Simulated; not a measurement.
# LiF2: a trial structure relaxed, part 2 of 3

Where does LiF2 go from the start given, random cell with space group Pmn2_1 (No. 31)?

DFT PBE, scalar-relativistic, plane waves, PAW. The steps go on from the part before.

### Step 3. A loose first relaxation

Contents of input.yaml:

```yaml
crystal:
  lattice:
    - [-1.5669762109, 2.0421236644, 2.5330208259]
    - [1.5669762109, -2.0421236644, 2.5330208259]
    - [1.5669762109, 2.0421236644, -2.5330208259]
  atoms:
    - { symbol: Li, position: [0.9655659537, 0.4655659537, 0.5] }
    - { symbol: F, position: [0.0590565277, 0.8096997429, 0.2493567848] }
    - { symbol: F, position: [0.560342958, 0.8096997429, 0.7506432152] }
basis:
  ecutwfc: 420
kpoints:
  mp_grid: { grid: [8, 8, 8] }
hamiltonian:
  xc: pbe
scf:
  occupations: { method: gaussian, width: 0.1 }
  lower_state_search: "off"
output:
  forces: true
  stress: true
  eigenvalues: true
relax:
  adjacent_minimum: "off"
  f_tol: 0.04
  max_steps: 70
  cell: { stress_tol: 0.4 }
```

Launch:

```console
dft run input.yaml --threads 1 --pin off --max-ram 2560MiB --backend cpu --events-out ev --progress --plain --runs-dir out
```

Output:

```text
Warning: RAYON_NUM_THREADS=1 ignored (pool sized by the plan → 1); use --threads N
Engine: dft, aarch64-unknown-linux-gnu
Pseudopotentials: kind: paw
Pseudopotential: Li, paw, valence charge 3, recommended cutoff 420 eV (normal), Li.paw
Pseudopotential: F, paw, valence charge 7, recommended cutoff 420 eV (normal), F.paw
Functional definition: PBE
  parameter kappa = 0.804
  parameter beta = 0.06672455060314922
  exchange = pbe_x(kappa = kappa, mu = beta*pi^2/3)
  correlation = pbe_c(beta = beta)
Crystal: 3 atoms, lattice volume = 32.422 Å³
Basis set: ecut = 420 eV, 631 PW (Γ), exchange–correlation on 50×50×50 points (8 copies of the dense FFT grid, shifted against one another)
Bands: 13, of which v1, the nominal top of the filled ones, is band 9 counted from 1 (8 counted from 0)
Symmetry: 4 space group operations
Space group: Imm2 (ITA 44), of the structure as read, at distance tolerance 3.2e-5 Å
k-points: 95 of 512 (time reversal used)
Non-local potential: Li, projectors of the file, l = 0: 3, l = 1: 2, l = 2: 1
Non-local potential: F, projectors of the file, l = 0: 2, l = 1: 2, l = 2: 1
PAW form: soft (Blöchl's): semilocal exchange-correlation on the pseudo side does not see the compensation charge
PAW one-centre angular grid: Li, 110 points (default); XC on 64 Gauss nodes
PAW one-centre angular grid: F, 110 points (default); XC on 64 Gauss nodes
Initial density: superposition of atomic densities (neutral atoms: chi_scale 0, normalization atom), corrected by the library's trained network
Initial wavefunctions: pseudopotential atomic-orbital guess
Functional: x = pbe(κ = 0.804, μ = 0.2195149727645171), c = pbe(β = 0.06672455060314922)
SCF iter   1: F=—  HF=-1821.494772 eV  |F-HF|=—  |Δ(HF+E_count)|=         —  Δρ=3.92e-3  dr2=1.46e-3  ethr=1.77e-3  ⟨swp⟩=5.5  Hψ=6442  notcnv=0
preconditioner: auto → LDOS  [metal: Δε(μ)=0.003 eV  Ē_g=19.841 eV  σ=0.100 eV  W_gap=0.02  n_scr=8 (ndim 8)  ℏωp=25.3 eV  f_vac=0.146  D(μ)=2.53/eV (n_scr^D=24)  β→1.0]
SCF iter   2: F=—  HF=-1821.494634 eV  |F-HF|=—  |Δ(HF+E_count)|=   1.37e-4  Δρ=1.14e-3  dr2=1.45e-4  ethr=8.61e-6  ⟨swp⟩=2.2  Hψ=2937  notcnv=0  defer=17
SCF iter   3: F=—  HF=-1821.494618 eV  |F-HF|=—  |Δ(HF+E_count)|=   1.66e-5  Δρ=3.43e-4  dr2=1.61e-5  ethr=8.51e-7  ⟨swp⟩=2.0  Hψ=1910  notcnv=0  defer=17
SCF iter   4: F=—  HF=-1821.494612 eV  |F-HF|=—  |Δ(HF+E_count)|=   5.62e-6  Δρ=7.03e-5  dr2=6.88e-7  ethr=9.47e-8  ⟨swp⟩=2.0  Hψ=1705  notcnv=0  defer=17
iter 5 did not close the SCF: its close was put off for the readings that it lacked (scf_convergence_deferred on its scf_iter line)
SCF iter   5: F=-1821.494612 eV  HF=-1821.494612 eV  |F-HF|=2.23e-9  |Δ(HF+E_count)|=   4.85e-8  Δρ=1.39e-5  dr2=1.96e-8  ethr=4.04e-9  ⟨swp⟩=2.7  Hψ=1969  notcnv=0  defer=17
SCF iter   6: F=-1821.494612 eV  HF=-1821.494612 eV  |F-HF|=1.57e-10  |Δ(HF+E_count)|=   3.12e-9  Δρ=1.38e-6  dr2=3.04e-10  ethr=1.15e-10  ⟨swp⟩=3.3  Hψ=4161  notcnv=0
SCF 1 converged in 6 iterations: F = -1821.494612 eV  dr2 = 3.04e-10
relax step   1: F+E_penalty+E_count = -1821.49461200 eV  Δ(F+E_penalty+E_count) = +0.000e0 eV  max|allowed force component| = 1.078e-2 eV/Å  Δτ_max = 0.0000 Å  P = -0.576 GPa  Ω = 32.422 Å³  (6 SCF iters, dr2 threshold 1.00e-7 eV, accepted)
Crystal: 3 atoms, lattice volume = 32.364 Å³
Basis set: ecut = 420 eV, 627 PW (Γ), exchange–correlation on 50×50×50 points (8 copies of the dense FFT grid, shifted against one another)
Initial density: handed on by an earlier stage of this run
Initial wavefunctions: those handed on with the density
iter 1 solved again at ethr=1.15e-6 eV; its pass at ethr=3.10e-3 eV (dr2=1.96e-4 eV) is discarded
SCF iter   1: F=—  HF=-1821.496657 eV  |F-HF|=—  |Δ(HF+E_count)|=         —  Δρ=1.41e-3  dr2=2.07e-4  ethr=1.15e-6  ⟨swp⟩=2.0  Hψ=8800  notcnv=0
preconditioner: auto → LDOS  [metal: Δε(μ)=0.004 eV  Ē_g=19.858 eV  σ=0.100 eV  W_gap=0.02  n_scr=8 (ndim 8)  ℏωp=25.3 eV  f_vac=0.138  D(μ)=2.54/eV (n_scr^D=24)  β→1.0]
SCF iter   2: F=—  HF=-1821.496626 eV  |F-HF|=—  |Δ(HF+E_count)|=   3.16e-5  Δρ=6.28e-4  dr2=3.94e-5  ethr=1.15e-6  ⟨swp⟩=2.0  Hψ=1954  notcnv=0
SCF iter   3: F=—  HF=-1821.496623 eV  |F-HF|=—  |Δ(HF+E_count)|=   2.95e-6  Δρ=8.97e-5  dr2=1.22e-6  ethr=2.32e-7  ⟨swp⟩=2.0  Hψ=1930  notcnv=0
SCF iter   4: F=-1821.496623 eV  HF=-1821.496623 eV  |F-HF|=1.34e-8  |Δ(HF+E_count)|=   3.59e-8  Δρ=2.18e-5  dr2=4.66e-8  ethr=1.76e-9  ⟨swp⟩=5.0  Hψ=5584  notcnv=0
SCF 2 converged in 4 iterations: F = -1821.496623 eV  dr2 = 4.66e-8
relax step   2: F+E_penalty+E_count = -1821.49662278 eV  Δ(F+E_penalty+E_count) = -2.011e-3 eV  max|allowed force component| = 9.779e-3 eV/Å  Δτ_max = 0.0015 Å  P = -0.241 GPa  Ω = 32.364 Å³  energy of the carried Pulay correction = +2.955e-5 eV  (4 SCF iters, dr2 threshold 3.00e-7 eV, accepted)
Crystal: 3 atoms, lattice volume = 32.314 Å³
iter 1 solved again at ethr=6.90e-7 eV; its pass at ethr=3.10e-3 eV (dr2=1.17e-4 eV) is discarded
SCF iter   1: F=—  HF=-1821.497091 eV  |F-HF|=—  |Δ(HF+E_count)|=         —  Δρ=1.06e-3  dr2=9.17e-5  ethr=6.90e-7  ⟨swp⟩=2.0  Hψ=7906  notcnv=0
preconditioner: auto → LDOS  [metal: Δε(μ)=0.004 eV  Ē_g=19.862 eV  σ=0.100 eV  W_gap=0.02  n_scr=8 (ndim 8)  ℏωp=25.3 eV  f_vac=0.139  D(μ)=2.55/eV (n_scr^D=24)  β→1.0]
SCF iter   2: F=—  HF=-1821.497084 eV  |F-HF|=—  |Δ(HF+E_count)|=   7.38e-6  Δρ=3.88e-4  dr2=1.48e-5  ethr=5.40e-7  ⟨swp⟩=2.0  Hψ=1954  notcnv=0
SCF iter   3: F=—  HF=-1821.497083 eV  |F-HF|=—  |Δ(HF+E_count)|=   1.12e-6  Δρ=6.12e-5  dr2=6.13e-7  ethr=8.71e-8  ⟨swp⟩=2.0  Hψ=1933  notcnv=0
SCF iter   4: F=-1821.497083 eV  HF=-1821.497083 eV  |F-HF|=5.38e-9  |Δ(HF+E_count)|=   7.83e-8  Δρ=1.45e-5  dr2=2.37e-8  ethr=1.76e-9  ⟨swp⟩=5.0  Hψ=5448  notcnv=0
SCF 3 converged in 4 iterations: F = -1821.497083 eV  dr2 = 2.37e-8
relax step   3: F+E_penalty+E_count = -1821.49708274 eV  Δ(F+E_penalty+E_count) = -4.600e-4 eV  max|allowed force component| = 2.038e-3 eV/Å  Δτ_max = 0.0015 Å  P = -0.013 GPa  Ω = 32.314 Å³  energy of the carried Pulay correction = +1.339e-4 eV  (4 SCF iters, dr2 threshold 3.00e-7 eV, accepted)
Initial wavefunctions: pseudopotential atomic-orbital guess (no wavefunctions were taken with the density)
iter 1 solved again at ethr=1.82e-7 eV; its pass at ethr=3.10e-3 eV (dr2=3.09e-5 eV) is discarded
SCF iter   1: F=—  HF=-1821.497041 eV  |F-HF|=—  |Δ(HF+E_count)|=         —  Δρ=9.06e-5  dr2=3.34e-7  ethr=1.82e-7  ⟨swp⟩=2.1  Hψ=8889  notcnv=0
preconditioner: auto → LDOS  [metal: Δε(μ)=0.004 eV  Ē_g=19.857 eV  σ=0.100 eV  W_gap=0.02  n_scr=8 (ndim 8)  ℏωp=25.3 eV  f_vac=0.139  D(μ)=2.55/eV (n_scr^D=24)  β→1.0]
SCF iter   2: F=—  HF=-1821.497043 eV  |F-HF|=—  |Δ(HF+E_count)|=   2.57e-6  Δρ=1.58e-5  dr2=4.38e-8  ethr=1.96e-9  ⟨swp⟩=2.0  Hψ=2023  notcnv=0
SCF iter   3: F=—  HF=-1821.497043 eV  |F-HF|=—  |Δ(HF+E_count)|=   1.12e-8  Δρ=7.81e-6  dr2=5.20e-9  ethr=2.58e-10  ⟨swp⟩=2.0  Hψ=1954  notcnv=0
SCF iter   4: F=-1821.497043 eV  HF=-1821.497043 eV  |F-HF|=5.20e-10  |Δ(HF+E_count)|=   1.63e-9  Δρ=2.27e-6  dr2=3.36e-10  ethr=1.13e-11  ⟨swp⟩=4.0  Hψ=3637  notcnv=0
SCF 4 converged in 4 iterations: F = -1821.497043 eV  dr2 = 3.36e-10
relax step   4: F+E_penalty+E_count = -1821.49704327 eV  Δ(F+E_penalty+E_count) = +3.948e-5 eV  max|allowed force component| = 2.035e-3 eV/Å  Δτ_max = 0.0000 Å  P = -0.022 GPa  Ω = 32.314 Å³  stress off target by 1.22e-1 GPa  SCF on the basis re-selected at this cell (its energy is not comparable with the rows above)  (4 SCF iters)
basis re-selected at this cell: Δ(F+E_penalty+E_count) = +3.948e-5 eV, ΔP = -0.008 GPa vs the last step (what re-selecting the basis moved, of the pressure what is left beyond the Pulay correction that the steps carried, after the strain that the cell walked since its last selection, with what the two solves' SCF thresholds leave and, on support functions, any second-order correction that the steps lacked; it is no measure of the basis error at this ecutwfc). This SCF's stress stands 1.22e-1 GPa from its target on what of the cell is left free (relax.cell.stress_tol is 4.00e-1 GPa) and its largest allowed force component is 2.03e-3 eV/Å (relax.f_tol is 4.00e-2 eV/Å): within both
SCF converged after 4 iterations
Free energy (F): -1821.497043 eV
Harris-Foulkes:  -1821.497043 eV  (|F-HF|=5.20e-10)
Internal energy: -1821.484285 eV  (E = F + TS)
E sigma→0 (E₀):  -1821.490664 eV
Entropy (-TS):   -0.012759 eV (-4.253 meV/atom)
Fermi energy:    -0.289524 eV
--- Per-component energies (eV) ---
  E_band       = -198.902143
  E_kinetic    = 430.501540
  E_local      = -1341.682390  (includes V_loc(G=0)·N_el)
  E_nonlocal   = 113.932141
  E_hartree    = 479.079297
  E_xc         = -169.357815
  E_vxc        = -217.002564  (∫ρ·V_xc dr)
  E_paw        = -420.439957  (= ΣΔE_a)
  E_vpaw       = -142.814030  (= ΣTr[D̂ρ^β])
  E_aug_tail   = 0.004214  (compensation charges beyond the density's cutoff)
  E_ewald      = -913.521314
  E_smearing   = -0.012759  (= −TS)
  E_closure    = -0.000000  (closes the sum)
  Σ components = -1821.497043   (vs F -1821.497043, Δ=0.00e0)
--- Forces (eV/Å), atoms counted from 1 ---
  atom   1  Li    -0.00000000     0.00000000    -0.00203618
  atom   2  F     -0.00000000    -0.00139782     0.00101610
  atom   3  F     -0.00000000     0.00139782     0.00101610
  max |Σ_I F_I| component: 3.98e-6 eV/Å
--- Stress (GPa, compression-positive) ---
       -0.121523       0.000000       0.000000
        0.000000      -0.047796       0.000000
        0.000000       0.000000       0.104673
  P = ⅓ Tr σ = -0.0215 GPa (-0.215 kbar)
--- Band table (eV; the first three rows and the last of 95) ---
  k-point 0: bands = ["-42.2163", "-22.2289", "-20.0791", "-5.2891", "-2.5643", "-2.3653", "-2.2280", "-1.4893", "0.6346", "7.5208", "14.4006", "16.2330", "16.4294"]
  k-point 1: bands = ["-42.2144", "-22.1525", "-20.1685", "-5.0751", "-2.6896", "-2.3753", "-2.2598", "-1.6429", "0.3716", "7.9673", "14.1530", "15.9635", "16.6182"]
  k-point 2: bands = ["-42.2099", "-21.9330", "-20.4177", "-4.4718", "-2.9384", "-2.4032", "-2.3222", "-2.0524", "-0.3322", "9.1320", "13.8298", "15.0788", "16.8484"]
  k-point 94: bands = ["-42.2079", "-22.0226", "-20.2819", "-5.5199", "-4.0512", "-3.0535", "-1.2325", "-1.1322", "0.6943", "10.9876", "12.9438", "13.6694", "16.8689"]
--- Relaxed structure (3 steps of the walk, 3 accepted, 1 SCFs on fresh bases) ---
  F+E_penalty+E_count = -1821.49704327 eV   max|allowed force component| = 2.035e-3 eV/Å   (the final SCF, on the basis selected at the relaxed cell)
  cell:  # Å, volume = 32.3137 Å³
    - [-1.5655231499294249, 2.022627281514006, 2.5512393161703786]
    - [1.5655231499294249, -2.022627281514006, 2.5512393161703786]
    - [1.5655231499294249, 2.022627281514006, -2.5512393161703786]
  atoms:
    - { symbol: Li, position: [0.9661518493273076, 0.4661518493273076, 0.4999999999999999] }
    - { symbol: F, position: [0.05924734215987215, 0.8094067950613462, 0.24984054709852593] }
    - { symbol: F, position: [0.5595662479628203, 0.8094067950613462, 0.7501594529014741] }
```

It took 15 s on 1 thread of Arm Neoverse V2, shared host; peak memory 0.34 GiB.

Step by step:

```
step  energy from step 1 (eV/cell)  largest force component (eV/Å)  pressure (GPa)  volume (Å³)
   1                        0.0000                          0.0108           -0.58        32.42
   2                       -0.0020                          0.0098           -0.24        32.36
   3                       -0.0025                          0.0020           -0.01        32.31
   4                       -0.0024                          0.0020           -0.02        32.31
```

Step 1 is the start. Step 4 repeats the geometry before it on a plane-wave basis chosen anew for that cell, so its energy need not be comparable with the rows above.

Lengths and angles in the start's conventional setting:

|  | before | after | change |
| --- | --- | --- | --- |
| a (Å) | 3.134 | 3.131 | -0.1 % |
| b (Å) | 4.084 | 4.045 | -1.0 % |
| c (Å) | 5.066 | 5.102 | +0.7 % |
| volume (Å³/atom) | 10.81 | 10.77 | -0.3 % |
| shortest distance (Å) | 2.022 | 2.021 | 0.0 % |
| space group (0.01 Å) | Imm2 | Imm2 | same |

Forces and stress were held to the start's 4 operations: a distortion of lower symmetry was not tested.

[end of part 2 of 3]
